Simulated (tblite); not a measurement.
**BCl3F− (SMILES F[B-](Cl)(Cl)Cl): GFN1-xTB**

Aim: the energy change on altering one bond length of BCl3F− at GFN1-xTB, from 2 runs. 

The results are computed with tblite 0.8.0.

7 further runs of the same task are left out: 7 set aside as unsound or not needed.

## (1) The system as given

The species is BCl3F− (5 atoms), meant as a singlet with charge -1. SMILES: `F[B-](Cl)(Cl)Cl`. The coordinates come from a GFN2-xTB relaxation.

Bond lengths: F1–B2 1.365 Å, B2–Cl3 1.861 Å, B2–Cl4 1.856 Å, B2–Cl5 1.860 Å. Angles: F1–B2–Cl3 109.3°, F1–B2–Cl4 109.5°, F1–B2–Cl5 109.5°, Cl3–B2–Cl4 109.5°, Cl3–B2–Cl5 109.4°, Cl4–B2–Cl5 109.7°.

## (2) Energy and gradient at GFN1-xTB

The input, input.xyz:

```xyz
5
start geometry
F      0.869080    -0.917170     0.738550
B      0.058880    -0.062460     0.047650
Cl    -1.256120     0.596740     1.187520
Cl    -0.741290    -0.969790    -1.360090
Cl     1.069450     1.352680    -0.613630
```

The input, run.py:

```python
import json
import numpy as np
from tblite.interface import Calculator
from tblite.interface import symbols_to_numbers

symbols = list(map(str, np.loadtxt("input.xyz", skiprows=2, usecols=0, dtype=str, ndmin=1)))
numbers = np.array(symbols_to_numbers(symbols))
positions = np.loadtxt("input.xyz", skiprows=2, usecols=(1, 2, 3), ndmin=2) / 0.52917721

xtb = Calculator("GFN1-xTB", numbers, positions, charge=-1, uhf=0)
xtb.set("accuracy", 0.1)
xtb.add("spin-polarization", 1.0)
wfn = xtb.singlepoint()

print(f"E(total): {wfn.get('energy') * 27.211386:.8f} eV")
eps = np.atleast_2d(wfn.get("orbital-energies")) * 27.211386
occ = np.atleast_2d(wfn.get("orbital-occupations"))
filled = occ.sum(axis=0) if eps.shape[0] == 1 else occ[0]
homo = np.nonzero(filled > 0.5)[0].max()
print(f"HOMO {eps[0, homo]:.4f} eV")
if homo + 1 < eps.shape[1]:
    print(f"LUMO {eps[0, homo + 1]:.4f} eV, gap {eps[0, homo + 1] - eps[0, homo]:.4f} eV")
mu = wfn.get("dipole") * 2.541746
print(f"Dipole moment: {np.linalg.norm(mu):.4f} D, components " + " ".join(f"{c:.4f}" for c in mu))
q = wfn.get("charges")
g = wfn.get("gradient")
print("atom     charge      dE/dx        dE/dy        dE/dz   (Eh/bohr)")
for i, s in enumerate(symbols):
    print(f"{s:<2}{i + 1:<3} {q[i]:9.4f} {g[i, 0]:12.7f} {g[i, 1]:12.7f} {g[i, 2]:12.7f}")
print(f"gradient norm {np.linalg.norm(g):.6f} Eh/bohr")
out = {k: np.asarray(wfn.get(k)).tolist() for k in ("energy", "gradient", "charges", "dipole", "orbital-energies", "orbital-occupations")}
out.update(symbols=symbols, positions=(positions * 0.529177210903).tolist())
json.dump(out, open("results.json", "w"))
```

Command:

```
$ python run.py
```

Log:

```text
------------------------------------------------------------
  cycle        total energy    energy error   density error
------------------------------------------------------------
      1     -19.63114724926  -1.9660022E+01   3.6619683E-01
      2     -19.72798900973  -9.6841760E-02   1.8722139E-01
      3     -19.72908992354  -1.1009138E-03   9.6195846E-02
      4     -19.61358628809   1.1550364E-01   2.7008925E-01
      5     -19.74207343929  -1.2848715E-01   1.0267934E-02
      6     -19.74233446616  -2.6102687E-04   1.7330431E-03
      7     -19.74233724613  -2.7799672E-06   1.4613181E-03
      8     -19.74234263368  -5.3875498E-06   1.5094326E-04
      9     -19.74234269363  -5.9948455E-08   1.6592017E-06
------------------------------------------------------------

 total:                                   0.006 sec
E(total): -537.21650758 eV
HOMO -8.1658 eV
LUMO -0.3097 eV, gap 7.8561 eV
Dipole moment: 1.0489 D, components 0.6263 -0.6768 0.4999
atom     charge      dE/dx        dE/dy        dE/dz   (Eh/bohr)
F 1     -0.3615   -0.0025560    0.0024287   -0.0019542
B 2      0.5951    0.0005870   -0.0010860   -0.0001998
Cl3     -0.4127    0.0029986   -0.0013581   -0.0032642
Cl4     -0.4092    0.0019039    0.0030302    0.0040165
Cl5     -0.4118   -0.0029336   -0.0030147    0.0014016
gradient norm 0.009376 Eh/bohr
```

Run time: 0.17 s. Hardware: 1 thread of Intel Xeon at 2.70GHz, shared host.

## (3) The distorted shape at the same level

The input, input.xyz:

```xyz
5

F      1.921094    -1.444537    -0.173358
B      1.110894    -0.589827    -0.864258
Cl    -1.256120     0.596740     1.187520
Cl     0.310724    -1.497157    -2.271998
Cl     2.121464     0.825313    -1.525538
```

The input, run.py:

```python
import json
import numpy as np
from tblite.interface import Calculator
from tblite.interface import symbols_to_numbers

symbols = list(map(str, np.loadtxt("input.xyz", skiprows=2, usecols=0, dtype=str, ndmin=1)))
numbers = np.array(symbols_to_numbers(symbols))
positions = np.loadtxt("input.xyz", skiprows=2, usecols=(1, 2, 3), ndmin=2) / 0.5291772

calc = Calculator("GFN1-xTB", numbers, positions, charge=-1, uhf=0)
calc.set("verbosity", 0)
calc.set("accuracy", 0.1)
calc.add("spin-polarization", 1.0)
result = calc.singlepoint()

print(f"Energy: {result.get('energy') * 627.5095:.8f} kcal/mol")
eps = np.atleast_2d(result.get("orbital-energies")) * 27.211386
occ = np.atleast_2d(result.get("orbital-occupations"))
filled = occ.sum(axis=0) if eps.shape[0] == 1 else occ[0]
homo = np.nonzero(filled > 0.5)[0].max()
print(f"HOMO {eps[0, homo]:.4f} eV")
if homo + 1 < eps.shape[1]:
    print(f"LUMO {eps[0, homo + 1]:.4f} eV, gap {eps[0, homo + 1] - eps[0, homo]:.4f} eV")
mu = result.get("dipole") * 2.541746
print(f"|mu|: {np.linalg.norm(mu):.4f} D, components " + " ".join(f"{c:.4f}" for c in mu))
q = result.get("charges")
g = result.get("gradient")
print("atom     charge      dE/dx        dE/dy        dE/dz   (Eh/bohr)")
for i, s in enumerate(symbols):
    print(f"{s:<2}{i + 1:<3} {q[i]:9.4f} {g[i, 0]:12.7f} {g[i, 1]:12.7f} {g[i, 2]:12.7f}")
print(f"gradient norm {np.linalg.norm(g):.6f} Eh/bohr")
out = {k: np.asarray(result.get(k)).tolist() for k in ("energy", "gradient", "charges", "dipole", "orbital-energies", "orbital-occupations")}
out.update(symbols=symbols, positions=(positions * 0.529177210903).tolist())
json.dump(out, open("results.json", "w"))
```

Command:

```
$ python run.py
```

Log:

```text
Energy: -12341.37060790 kcal/mol
HOMO -8.1602 eV
LUMO -6.0675 eV, gap 2.0927 eV
|mu|: 5.5560 D, components 3.8516 -1.8915 -3.5293
atom     charge      dE/dx        dE/dy        dE/dz   (Eh/bohr)
F 1     -0.2770    0.0241436   -0.0174823   -0.0048206
B 2      0.6130   -0.0440322    0.0169602    0.0518044
Cl3     -0.9446   -0.0066688    0.0032310    0.0061718
Cl4     -0.1944    0.0012440   -0.0169510   -0.0313348
Cl5     -0.1970    0.0253134    0.0142422   -0.0218207
gradient norm 0.092225 Eh/bohr
```

Run time: 0.16 s. Hardware: 1 thread of Intel Xeon at 2.70GHz, shared host.

## (4) Results

Level: GFN1-xTB.

| quantity | value |
| --- | --- |
| first shape: total energy | -19.74234 Eh |
| first shape: HOMO energy | -8.17 eV |
| first shape: LUMO energy | -0.31 eV |
| first shape: HOMO–LUMO gap | 7.86 eV |
| first shape: largest force on an atom | 0.277 eV/Å |
| distorted shape: total energy | -19.66723 Eh |
| distorted shape: HOMO energy | -8.16 eV |
| distorted shape: LUMO energy | -6.07 eV |
| distorted shape: HOMO–LUMO gap | 2.09 eV |
| distorted shape: largest force on an atom | 3.603 eV/Å |
| energy change with the B2–Cl3 bond stretched from 1.861 to 3.350 Å | 2.044 eV |

In words: With the B2–Cl3 bond stretched from 1.861 to 3.350 Å the energy rises by 2.04 eV (197 kJ/mol). The first shape isn't relaxed at this level, so the change isn't measured from a minimum. The largest force (first shape) is 0.28 eV/Å: the shape isn't a stationary point for this species at this level.
